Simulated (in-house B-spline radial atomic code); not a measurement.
# Og⁶⁶⁺: excited configurations

Aim: the energies of several excited configurations of Og⁶⁶⁺ above a reference configuration, each from its own self-consistent run.

Method: Dirac-Hartree-Fock, average of configuration, Fermi nucleus, basis-set limit. Code: in-house B-spline radial atomic code version 1.

## 1. The system

| Quantity | Value |
| --- | --- |
| element | oganesson (Z = 118) |
| charge | +66 |
| electrons | 52 |
| configuration | [Kr] 4d10 4f6 |
| Hamiltonian | Dirac-Coulomb |
| nucleus | Fermi, rms radius 6.135 fm |

Outer shells as boxes (Hund's rule):

[Kr] 4d10 4f6
```
[Kr] core
4d [↑↓][↑↓][↑↓][↑↓][↑↓]
4f [↑ ][↑ ][↑ ][↑ ][↑ ][↑ ][  ]
```

The boxes draw the filling by Hund's rule, which heavy ions in jj coupling don't follow; these runs average over all states of the configuration.

The configuration is taken from the isoelectronic series, and need not be the lowest at this charge.

Settings of the run:

```ini
Z = 118
electrons = 52.0
configuration = [Kr] 4d10 4f6
hamiltonian = dirac
method = hf
spin_polarised = False
nucleus = fermi
rms_radius = 6.1351936736526005
mass_number = 295
atomic_mass = 295.216178
speed_of_light = 137.035999084
```

This reference run was done before. Its total energy is -51398.269889 hartree, and its levels are (the highest eight at most):

```csv
orbital,occupation,energy (eV),<r> (bohr)
3d5/2,6,-10736.7,0.1030
4s1/2,2,-7085.91,0.2015
4p1/2,2,-6826.78,0.1959
4p3/2,4,-5652.53,0.2350
4d3/2,4,-5246.06,0.2238
4d5/2,6,-5058.81,0.2335
4f5/2,2.57143,-4587.79,0.2090
4f7/2,3.42857,-4528.95,0.2133
```

## 2. [Kr] 4d9 4f7

Settings: those of step 1 with these lines changed.

```diff
@@ -2,3 +2,3 @@
 electrons = 52.0
-configuration = [Kr] 4d10 4f6
+configuration = [Kr] 4d9 4f7
 hamiltonian = dirac
```

Main fields of the result record, rounded:

```text
status: converged
scf [iteration, energy, orbital gradient]:
  - [1, -51181.6971324, 16.1]
  - [2, -51370.2592753, 1.91]
  - [3, -51375.6130672, 0.77]
  - [4, -51376.5114737, 0.313]
  - [5, -51376.6844224, 0.0629]
  - [6, -51376.6906907, 0.000693]
  - [7, -51376.6906915, 1.2e-05]
  - [8, -51376.6906915, 1.3e-07]
energy [hartree]: {"total": -51376.6906915, "kinetic": 79938.4027739, "nuclear": -140734.600744, "coulomb": 10007.1150257, "exact_exchange": -587.607746957}
breit [hartree]: {"gaunt": 106.3368, "retardation": -10.32507, "frequency_dependence": -3.178904}
qed [hartree]: {"uehling": -46.65454, "wichmann_kroll": 3.01366}
recoil [hartree]: 0.04312431
orbitals [hartree, bohr; first row names the columns]:
  - ["name", "occ", "eps", "<r>"]
  - ["1s1/2", 2.0, -8319.9297, 0.0088232]
  - ["2s1/2", 2.0, -1851.8796, 0.036103]
  - ["2p1/2", 2.0, -1815.1952, 0.027418]
  - ["2p3/2", 4.0, -1271.3469, 0.041927]
  - ["3s1/2", 2.0, -600.62998, 0.096276]
  - ["3p1/2", 2.0, -581.64642, 0.088316]
  - ["3p3/2", 4.0, -446.31332, 0.11347]
  - ["3d3/2", 4.0, -415.80534, 0.09653]
  - ["3d5/2", 6.0, -394.38405, 0.10312]
  - ["4s1/2", 2.0, -260.15781, 0.20157]
  - ["4p1/2", 2.0, -250.60168, 0.1959]
  - ["4p3/2", 4.0, -207.49744, 0.23517]
  - ["4d3/2", 3.6, -192.70198, 0.22378]
  - ["4d5/2", 5.4, -185.8338, 0.2335]
  - ["4f5/2", 3.0, -168.33391, 0.20913]
  - ["4f7/2", 4.0, -166.17877, 0.2135]
sum_r [bohr^k]: {"-1": 1194.232, "1": 7.423813, "2": 1.563676}
energy_minus_base [hartree]: 21.5791979
```

Wall time 1.1 s (1 thread, shared host).

energy_minus_base is the energy less that of the reference run.

## 3. Run with [Kr] 4d9 4f6 7p1

Settings: those of step 2 with these lines changed.

```diff
@@ -2,3 +2,3 @@
 electrons = 52.0
-configuration = [Kr] 4d9 4f7
+configuration = [Kr] 4d9 4f6 7p1
 hamiltonian = dirac
```

From the record:

```text
status: converged
scf [iteration, energy, orbital gradient]:
  - [1, -51074.0755792, 16.1]
  - [2, -51261.2645714, 1.87]
  - [3, -51266.1358015, 0.758]
  - [4, -51266.9665499, 0.309]
  - [5, -51267.1301713, 0.0607]
  - [6, -51267.1356572, 0.000666]
  - [7, -51267.1356579, 9.98e-06]
  - [8, -51267.1356579, 8.06e-08]
energy [hartree]: {"total": -51267.1356579, "kinetic": 79843.0437432, "nuclear": -140384.591117, "coulomb": 9856.77350646, "exact_exchange": -582.361790671}
breit [hartree]: {"gaunt": 106.2994, "retardation": -10.31694, "frequency_dependence": -3.184885}
qed [hartree]: {"uehling": -46.6635, "wichmann_kroll": 3.014306}
recoil [hartree]: 0.04314506
orbitals [hartree, bohr; first row names the columns]:
  - ["name", "occ", "eps", "<r>"]
  - ["1s1/2", 2.0, -8322.9753, 0.0088233]
  - ["2s1/2", 2.0, -1855.082, 0.036104]
  - ["2p1/2", 2.0, -1818.3611, 0.027419]
  - ["2p3/2", 4.0, -1274.5771, 0.041929]
  - ["3s1/2", 2.0, -603.8746, 0.096252]
  - ["3p1/2", 2.0, -584.897, 0.088294]
  - ["3p3/2", 4.0, -449.47378, 0.1134]
  - ["3d3/2", 4.0, -419.00587, 0.096471]
  - ["3d5/2", 6.0, -397.56917, 0.10304]
  - ["4s1/2", 2.0, -262.73797, 0.2011]
  - ["4p1/2", 2.0, -253.20695, 0.1954]
  - ["4p3/2", 4.0, -209.80703, 0.23436]
  - ["4d3/2", 3.6, -195.06038, 0.22288]
  - ["4d5/2", 5.4, -188.12718, 0.23251]
  - ["4f5/2", 2.5714, -170.92187, 0.20797]
  - ["4f7/2", 3.4286, -168.73833, 0.21229]
  - ["7p1/2", 0.33333, -60.93988, 0.81228]
  - ["7p3/2", 0.66667, -55.682694, 0.89013]
sum_r [bohr^k]: {"-1": 1191.266, "1": 8.054371, "2": 2.338036}
energy_minus_base [hartree]: 131.134231
```

Wall time 1.4 s (1 thread, shared host).

Radial density 4πr²n(r) and radial functions P(r) = rR(r):

```csv
r (bohr),4πr²n,4d5/2,4f7/2,7p3/2
0.00111,115.0,0.0002,0.0000,0.0078
0.00169,157.7,0.0005,0.0000,0.0161
0.00256,199.4,0.0017,0.0000,0.0323
0.00389,227.1,0.0053,0.0000,0.0631
0.00591,225.4,0.0163,0.0002,0.1181
0.00898,198.2,0.0483,0.0011,0.2054
0.0136,186.2,0.1335,0.0049,0.3162
0.0207,221.3,0.3403,0.0208,0.3945
0.0314,236.3,0.7458,0.0801,0.3014
0.0477,198.7,1.3007,0.2708,-0.0847
0.0725,231.8,1.4889,0.7560,-0.4995
0.110,188.9,0.4047,1.6016,-0.1630
0.167,135.3,-1.6666,2.3148,0.6432
0.254,108.5,-2.2667,1.9317,-0.1900
0.386,13.92,-0.9088,0.7208,-0.5019
0.586,0.8561,-0.0878,0.0793,0.9735
0.889,1.832,-0.0011,0.0013,-1.2794
1.35,0.2191,0.0000,0.0000,-0.5295
2.05,5.159e-05,0.0000,0.0000,-0.0086
3.12,1.768e-09,0.0000,0.0000,0.0000
```

Clear maxima of the radial density (full grid of the record): 0.0048, 0.025, 0.089, 0.21, 0.89 bohr.

X-ray form factor of the spherical density:

```csv
sinθ/λ (1/Å),f (electrons)
0,52.000
0.1,51.829
0.2,51.336
0.3,50.571
0.4,49.599
0.6,47.264
0.8,44.586
1,41.580
1.4,34.882
1.8,28.540
2.5,20.427
4,13.165
6,8.303
```

## 4. [Kr] 4d10 4f5 8s1

Settings: those of step 3 with these lines changed.

```diff
@@ -2,3 +2,3 @@
 electrons = 52.0
-configuration = [Kr] 4d9 4f6 7p1
+configuration = [Kr] 4d10 4f5 8s1
 hamiltonian = dirac
```

From the record:

```text
status: converged
scf [iteration, energy, orbital gradient]:
  - [1, -51090.0763007, 14.4]
  - [2, -51271.6536013, 1.63]
  - [3, -51275.9400378, 0.676]
  - [4, -51276.6831553, 0.279]
  - [5, -51276.8333572, 0.0483]
  - [6, -51276.8379214, 0.000545]
  - [7, -51276.8379218, 1.3e-05]
  - [8, -51276.8379218, 9.61e-08]
energy [hartree]: {"total": -51276.8379218, "kinetic": 79865.4027968, "nuclear": -140396.834274, "coulomb": 9839.91921867, "exact_exchange": -585.325663649}
breit [hartree]: {"gaunt": 106.4334, "retardation": -10.33417, "frequency_dependence": -3.183586}
qed [hartree]: {"uehling": -46.67693, "wichmann_kroll": 3.014966}
recoil [hartree]: 0.04320741
orbitals [hartree, bohr; first row names the columns]:
  - ["name", "occ", "eps", "<r>"]
  - ["1s1/2", 2.0, -8322.936, 0.0088233]
  - ["2s1/2", 2.0, -1855.171, 0.036107]
  - ["2p1/2", 2.0, -1818.3904, 0.027422]
  - ["2p3/2", 4.0, -1274.7167, 0.041937]
  - ["3s1/2", 2.0, -604.37533, 0.096265]
  - ["3p1/2", 2.0, -585.35011, 0.088312]
  - ["3p3/2", 4.0, -449.98338, 0.11341]
  - ["3d3/2", 4.0, -419.47671, 0.096388]
  - ["3d5/2", 6.0, -398.06335, 0.10294]
  - ["4s1/2", 2.0, -263.26782, 0.20103]
  - ["4p1/2", 2.0, -253.76368, 0.19535]
  - ["4p3/2", 4.0, -210.30599, 0.23422]
  - ["4d3/2", 4.0, -195.42261, 0.22285]
  - ["4d5/2", 6.0, -188.47426, 0.23249]
  - ["4f5/2", 2.1429, -171.46638, 0.20776]
  - ["4f7/2", 2.8571, -169.27458, 0.21207]
  - ["8s1/2", 1.0, -45.819073, 1.098]
sum_r [bohr^k]: {"-1": 1191.371, "1": 8.30357, "2": 2.853921}
energy_minus_base [hartree]: 121.431968
```

It took 1.3 s on 1 thread, shared host.

## 5. Run with [Kr] 4d10 4f5 6s1

Settings: those of step 4 with these lines changed.

```diff
@@ -2,3 +2,3 @@
 electrons = 52.0
-configuration = [Kr] 4d10 4f5 8s1
+configuration = [Kr] 4d10 4f5 6s1
 hamiltonian = dirac
```

From the record:

```text
status: converged
scf [iteration, energy, orbital gradient]:
  - [1, -51135.1065847, 14.4]
  - [2, -51315.8037076, 1.64]
  - [3, -51320.1183773, 0.679]
  - [4, -51320.8646957, 0.281]
  - [5, -51321.015044, 0.0488]
  - [6, -51321.0196701, 0.000559]
  - [7, -51321.0196705, 1.27e-05]
  - [8, -51321.0196705, 9.04e-08]
energy [hartree]: {"total": -51321.0196705, "kinetic": 79933.0043715, "nuclear": -140557.208525, "coulomb": 9888.97685394, "exact_exchange": -585.792370832}
breit [hartree]: {"gaunt": 106.5054, "retardation": -10.34426, "frequency_dependence": -3.182037}
qed [hartree]: {"uehling": -46.71047, "wichmann_kroll": 3.016873}
recoil [hartree]: 0.04326773
orbitals [hartree, bohr; first row names the columns]:
  - ["name", "occ", "eps", "<r>"]
  - ["1s1/2", 2.0, -8321.7786, 0.0088233]
  - ["2s1/2", 2.0, -1854.1148, 0.036108]
  - ["2p1/2", 2.0, -1817.2985, 0.027423]
  - ["2p3/2", 4.0, -1273.6606, 0.041938]
  - ["3s1/2", 2.0, -603.40273, 0.096268]
  - ["3p1/2", 2.0, -584.35422, 0.088319]
  - ["3p3/2", 4.0, -449.01465, 0.11343]
  - ["3d3/2", 4.0, -418.48982, 0.0964]
  - ["3d5/2", 6.0, -397.08331, 0.10295]
  - ["4s1/2", 2.0, -262.39488, 0.20106]
  - ["4p1/2", 2.0, -252.86833, 0.1954]
  - ["4p3/2", 4.0, -209.44524, 0.23431]
  - ["4d3/2", 4.0, -194.54723, 0.22296]
  - ["4d5/2", 6.0, -187.6072, 0.23261]
  - ["4f5/2", 2.1429, -170.57728, 0.20788]
  - ["4f7/2", 2.8571, -168.38904, 0.2122]
  - ["6s1/2", 1.0, -90.003497, 0.56078]
sum_r [bohr^k]: {"-1": 1192.731, "1": 7.768892, "2": 1.862749}
energy_minus_base [hartree]: 77.2502188
```

Wall time 1.2 s (1 thread, shared host).

## 6. [Kr] 4d10 4f5 5p1

Settings: those of step 5 with these lines changed.

```diff
@@ -2,3 +2,3 @@
 electrons = 52.0
-configuration = [Kr] 4d10 4f5 6s1
+configuration = [Kr] 4d10 4f5 5p1
 hamiltonian = dirac
```

From the record:

```text
status: converged
scf [iteration, energy, orbital gradient]:
  - [1, -51171.6803287, 14.6]
  - [2, -51350.8536695, 1.63]
  - [3, -51355.4427496, 0.676]
  - [4, -51356.2260745, 0.282]
  - [5, -51356.3808367, 0.0498]
  - [6, -51356.385949, 0.000621]
  - [7, -51356.3859495, 1.23e-05]
  - [8, -51356.3859495, 7.5e-08]
energy [hartree]: {"total": -51356.3859495, "kinetic": 79961.4973232, "nuclear": -140659.967529, "coulomb": 9928.58127289, "exact_exchange": -586.497016508}
breit [hartree]: {"gaunt": 106.6184, "retardation": -10.36162, "frequency_dependence": -3.194822}
qed [hartree]: {"uehling": -46.66932, "wichmann_kroll": 3.01485}
recoil [hartree]: 0.04316994
orbitals [hartree, bohr; first row names the columns]:
  - ["name", "occ", "eps", "<r>"]
  - ["1s1/2", 2.0, -8320.7144, 0.0088234]
  - ["2s1/2", 2.0, -1853.1571, 0.03611]
  - ["2p1/2", 2.0, -1816.3485, 0.027423]
  - ["2p3/2", 4.0, -1272.7502, 0.041939]
  - ["3s1/2", 2.0, -602.57765, 0.096281]
  - ["3p1/2", 2.0, -583.54748, 0.088325]
  - ["3p3/2", 4.0, -448.23841, 0.11344]
  - ["3d3/2", 4.0, -417.68166, 0.096417]
  - ["3d5/2", 6.0, -396.28431, 0.10297]
  - ["4s1/2", 2.0, -261.70952, 0.20115]
  - ["4p1/2", 2.0, -252.20998, 0.19546]
  - ["4p3/2", 4.0, -208.82658, 0.23446]
  - ["4d3/2", 4.0, -193.90026, 0.22315]
  - ["4d5/2", 6.0, -186.96781, 0.2328]
  - ["4f5/2", 2.1429, -169.9072, 0.20807]
  - ["4f7/2", 2.8571, -167.72196, 0.21239]
  - ["5p1/2", 0.33333, -136.97736, 0.35592]
  - ["5p3/2", 0.66667, -119.5798, 0.40991]
sum_r [bohr^k]: {"-1": 1193.6, "1": 7.604004, "2": 1.686969}
energy_minus_base [hartree]: 41.8839399
```

It took 1.2 s on 1 thread, shared host.

## 7. The excitation energies

| net move | configuration | energy above the reference (eV) | largest <r> (bohr) |
| --- | --- | --- | --- |
| 4d → 4f | [Kr] 4d9 4f7 | 587.20 | 0.235 |
| 4f → 5p | [Kr] 4d10 4f5 5p1 | 1139.72 | 0.410 |
| 4f → 6s | [Kr] 4d10 4f5 6s1 | 2102.09 | 0.561 |
| 4f → 8s | [Kr] 4d10 4f5 8s1 | 3304.33 | 1.10 |
| 4d → 7p | [Kr] 4d9 4f6 7p1 | 3568.34 | 0.890 |

Quantum defects of the promoted electron, δ = n − ζ/√(−2ε) with ζ = 67 and ε its orbital energy in hartree:

| promotion | δ |
| --- | --- |
| 4f → 5p | 0.769 |
| 4f → 6s | 1.006 |
| 4f → 8s | 1.001 |
| 4d → 7p | 0.749 |

**Reading.** The lowest of them is 4d → 4f at 587.20 eV and the highest 4d → 7p at 3568.34 eV. Of those tabulated, the defect is largest for 6s (1.01) and least for 7p (0.75); at this charge much of the defect is relativistic. These are averages over configurations, without correlation, not spectroscopic levels.
